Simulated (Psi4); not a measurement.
# B3LYP/6-31G(d) (spherical functions) run of C6H10O2 (methylacetylacetone)

What is the vertical ionisation energy of C6H10O2 (methylacetylacetone) at B3LYP/6-31G* (spherical functions)? 

Program for the calculation: Psi4 1.11.

## 1. The molecule

C6H10O2 has 18 atoms, charge 0, and is taken as a singlet. As SMILES, `CC(=O)C(C)C(C)=O`. The shape is that of a PBE0-D4/def2-TZVP optimisation. This is one conformer, not always the lowest.

Some bond lengths: C1–C2 1.500 Å, C2–O3 1.206 Å, C2–C4 1.531 Å, C4–C5 1.518 Å, C4–C6 1.531 Å, C6–C7 1.498 Å, C6–O8 1.205 Å, C1–H9 1.093 Å, C1–H10 1.088 Å, C1–H11 1.093 Å, C4–H12 1.093 Å, C5–H13 1.092 Å, C5–H14 1.092 Å, C5–H15 1.090 Å, C7–H16 1.088 Å, C7–H17 1.093 Å. Some angles: C1–C2–O3 122.5°, C1–C2–C4 117.2°, O3–C2–C4 120.2°, C2–C4–C5 114.5°, C2–C4–C6 105.2°, C5–C4–C6 111.7°, C4–C6–C7 115.8°, C4–C6–O8 121.0°, C7–C6–O8 123.2°, C2–C1–H9 110.2°.

## 2. The energy at B3LYP/6-31G(d) (spherical functions)

The input, input.in:

```
memory 2200 MB

molecule mol {
  0 1
  C
  C 1 1.499809
  O 2 1.205764 1 122.50589
  C 2 1.530568 3 120.23823 1 -177.471
  C 4 1.517849 2 114.50628 3 -146.17747
  C 4 1.531245 5 111.70986 2 119.43984
  C 6 1.498006 4 115.82704 5 150.67557
  O 6 1.205001 7 123.15475 4 -178.53193
  H 1 1.093298 2 110.24328 3 -129.47777
  H 1 1.088052 9 110.66429 2 -121.41852
  H 1 1.09335 10 109.46112 9 117.46089
  H 4 1.092573 5 111.67435 6 121.20975
  H 5 1.091523 4 110.07564 12 55.23562
  H 5 1.091804 13 107.96522 4 121.43684
  H 5 1.089544 13 107.36589 14 117.50006
  H 7 1.088385 6 110.47583 8 -10.08764
  H 7 1.093043 16 111.04093 6 122.55934
  H 7 1.094668 16 109.43739 17 117.56615
  symmetry c1
}

set {
  basis 6-31G*
  puream true
  e_convergence 1e-09
  d_convergence 1e-08
  scf_type pk
  dft_radial_points 99
  dft_spherical_points 590
}

e = energy('b3lyp')
```

Launch:

```console
$ psi4 input.in input.out -n 1
```

input.out:

```text
[...]
  Running in c1 symmetry.
[...]
  Nuclear repulsion =  383.779181493293436
[...]
  Multiplicity = 1
[...]
  Nalpha       = 31
  Nbeta        = 31
[...]
    Number of basis functions: 132
[...]
   @RKS iter   1:  -384.58345872765796   -3.91607e-01   7.90320e-03 ADIIS/DIIS
[...]
   @RKS iter  13:  -385.10019990314731   -1.36424e-12   4.60383e-09 DIIS
[...]
    Orbital Energies [Eh]
    ---------------------
    Doubly Occupied:
       1A    -19.145252     2A    -19.143076     3A    -10.280595
       4A    -10.280513     5A    -10.199705     6A    -10.183800
       7A    -10.183174     8A    -10.181176     9A     -1.057753
      10A     -1.051370    11A     -0.815537    12A     -0.756323
      13A     -0.736630    14A     -0.663716    15A     -0.563962
      16A     -0.520984    17A     -0.490263    18A     -0.480248
      19A     -0.462343    20A     -0.442392    21A     -0.434194
      22A     -0.432955    23A     -0.414539    24A     -0.403099
      25A     -0.386937    26A     -0.378954    27A     -0.366409
      28A     -0.363094    29A     -0.355379    30A     -0.261922
      31A     -0.245820
[...]
  @RKS Final Energy:  -385.10019990314731
   => Energetics <=
    Nuclear Repulsion Energy =            383.7791814932934358
    One-Electron Energy =               -1283.2618471977521040
    Two-Electron Energy =                 557.7054509759284429
    DFT Exchange-Correlation Energy =     -43.3229851746171235
    Empirical Dispersion Energy =           0.0000000000000000
    VV10 Nonlocal Energy =                  0.0000000000000000
    Total Energy =                       -385.1001999031473702
[...]
 Multipole Moments:
 ------------------------------------------------------------------------------------
     Multipole            Electronic (a.u.)      Nuclear  (a.u.)        Total (a.u.)
 ------------------------------------------------------------------------------------
 L = 1.  Multiply by 2.5417464519 to convert [e a0] to [Debye]
 Dipole X            :          1.8542480           -2.2802953           -0.4260473
 Dipole Y            :         -1.9510557            2.2736650            0.3226093
 Dipole Z            :          0.8051227           -0.6881628            0.1169599
 Magnitude           :                                                    0.5470582
[...]
```

Run time: 2.1 min. Hardware: 1 thread of Intel Xeon Platinum 8259CL at 2.50GHz (Skylake/Cascade Lake), shared host; peak memory 1 GiB.

## 3. The doublet cation, same level

The input, run.py:

```python
import psi4

psi4.set_memory('2200 MB')
psi4.set_num_threads(1)
psi4.core.set_output_file('psi4.out', False)

molecule = psi4.geometry("""
1 2
C     -2.064270    -0.548380     0.405820
C     -0.660470    -0.569390     0.933390
O     -0.283020    -1.383580     1.738680
C      0.316680     0.461920     0.363990
C     -0.301010     1.815310     0.062890
C      0.897850    -0.188120    -0.894740
C      2.063670    -1.103420    -0.677690
O      0.414150     0.017210    -1.979130
H     -2.057240    -0.510230    -0.686790
H     -2.599020    -1.428940     0.755840
H     -2.580110     0.351950     0.750390
H      1.115010     0.538790     1.105930
H      0.473010     2.519890    -0.246760
H     -0.797050     2.226010     0.944540
H     -1.021600     1.745290    -0.751330
H      2.276980    -1.669410    -1.582530
H      1.867290    -1.770710     0.165460
H      2.939140    -0.504170    -0.407970
units angstrom
symmetry c1
""")

psi4.set_options({
    'basis': '6-31G*',
    'reference': 'uks',
    'puream': True,
    'e_convergence': 1e-09,
    'd_convergence': 1e-08,
    'scf_type': 'pk',
    'dft_radial_points': 99,
    'dft_spherical_points': 590,
    'maxiter': 100,
})

e_tot, wfn = psi4.energy("b3lyp", molecule=molecule, return_wfn=True)
print(f'b3lyp energy: {e_tot:.10f} Eh')
```

Launch:

```console
$ python run.py
```

psi4.out:

```text
[...]
  Running in c1 symmetry.
[...]
  Nuclear repulsion =  383.779186210406749
[...]
  Multiplicity = 2
[...]
  Nalpha       = 31
  Nbeta        = 30
[...]
    Number of basis functions: 132
[...]
   @UKS iter   1:  -384.41253375990959   -2.20682e-01   6.57314e-03 ADIIS/DIIS
[...]
   @UKS iter  19:  -384.77302435906051   -3.97904e-12   5.37692e-09 DIIS
[...]
   @S^2 Observed:                7.629936447E-01
[...]
    Orbital Energies [Eh]
    ---------------------
    Alpha Occupied:
       1A    -19.423452     2A    -19.416097     3A    -10.518094
       4A    -10.513826     5A    -10.438017     6A    -10.382246
       7A    -10.379218     8A    -10.364242     9A     -1.318140
      10A     -1.310279    11A     -1.040618    12A     -0.962515
      13A     -0.937962    14A     -0.864044    15A     -0.791165
      16A     -0.739140    17A     -0.711593    18A     -0.708189
      19A     -0.682882    20A     -0.670240    21A     -0.650093
      22A     -0.640685    23A     -0.612951    24A     -0.592494
      25A     -0.590783    26A     -0.587761    27A     -0.579828
      28A     -0.570495    29A     -0.562227    30A     -0.515712
      31A     -0.502494
[...]
  @UKS Final Energy:  -384.77302435906051
   => Energetics <=
    Nuclear Repulsion Energy =            383.7791862104067491
    One-Electron Energy =               -1269.8109408640216316
    Two-Electron Energy =                 544.2557440986718120
    DFT Exchange-Correlation Energy =     -42.9970138041175431
    Empirical Dispersion Energy =           0.0000000000000000
    VV10 Nonlocal Energy =                  0.0000000000000000
    Total Energy =                       -384.7730243590605710
  UHF NO Occupations:
  HONO-2 :   29  A 1.9994482
  HONO-1 :   30  A 1.9948023
[...]
 Multipole Moments:
 ------------------------------------------------------------------------------------
     Multipole            Electronic (a.u.)      Nuclear  (a.u.)        Total (a.u.)
 ------------------------------------------------------------------------------------
 L = 1.  Multiply by 2.5417464519 to convert [e a0] to [Debye]
 Dipole X            :          0.8391312           -0.7489487            0.0901825
 Dipole Y            :         -2.8453140            3.2023492            0.3570353
 Dipole Z            :          0.0755726            0.1640394            0.2396120
 Magnitude           :                                                    0.4393415
[...]
```

On the terminal:

```text
b3lyp energy: -384.7730243591 Eh
```

Run time: 4.2 min. Hardware: 1 thread of Intel Xeon Platinum 8259CL at 2.50GHz (Skylake/Cascade Lake), shared host; peak memory 1 GiB.

## 4. Outcome

Level: B3LYP/6-31G* (spherical functions).

| quantity | value |
| --- | --- |
| singlet C6H10O2: total energy | -385.10020 Eh |
| singlet C6H10O2: dipole moment | 1.39 D |
| singlet C6H10O2: HOMO energy | -6.69 eV |
| singlet C6H10O2: LUMO energy | -1.17 eV |
| singlet C6H10O2: HOMO–LUMO gap | 5.52 eV |
| doublet cation: total energy | -384.77302 Eh |
| doublet cation: HOMO energy (highest over α and β) | -12.64 eV |
| doublet cation: LUMO energy (lowest over α and β) | -11.11 eV |
| doublet cation: ⟨S²⟩ | 0.763 |
| vertical ionisation energy (to the doublet cation) | 8.903 eV |

In words: Removing an electron at fixed nuclei costs 8.90 eV (205 kcal/mol). The negative HOMO energy of the first species, 6.69 eV, lies 2.21 eV below that difference.
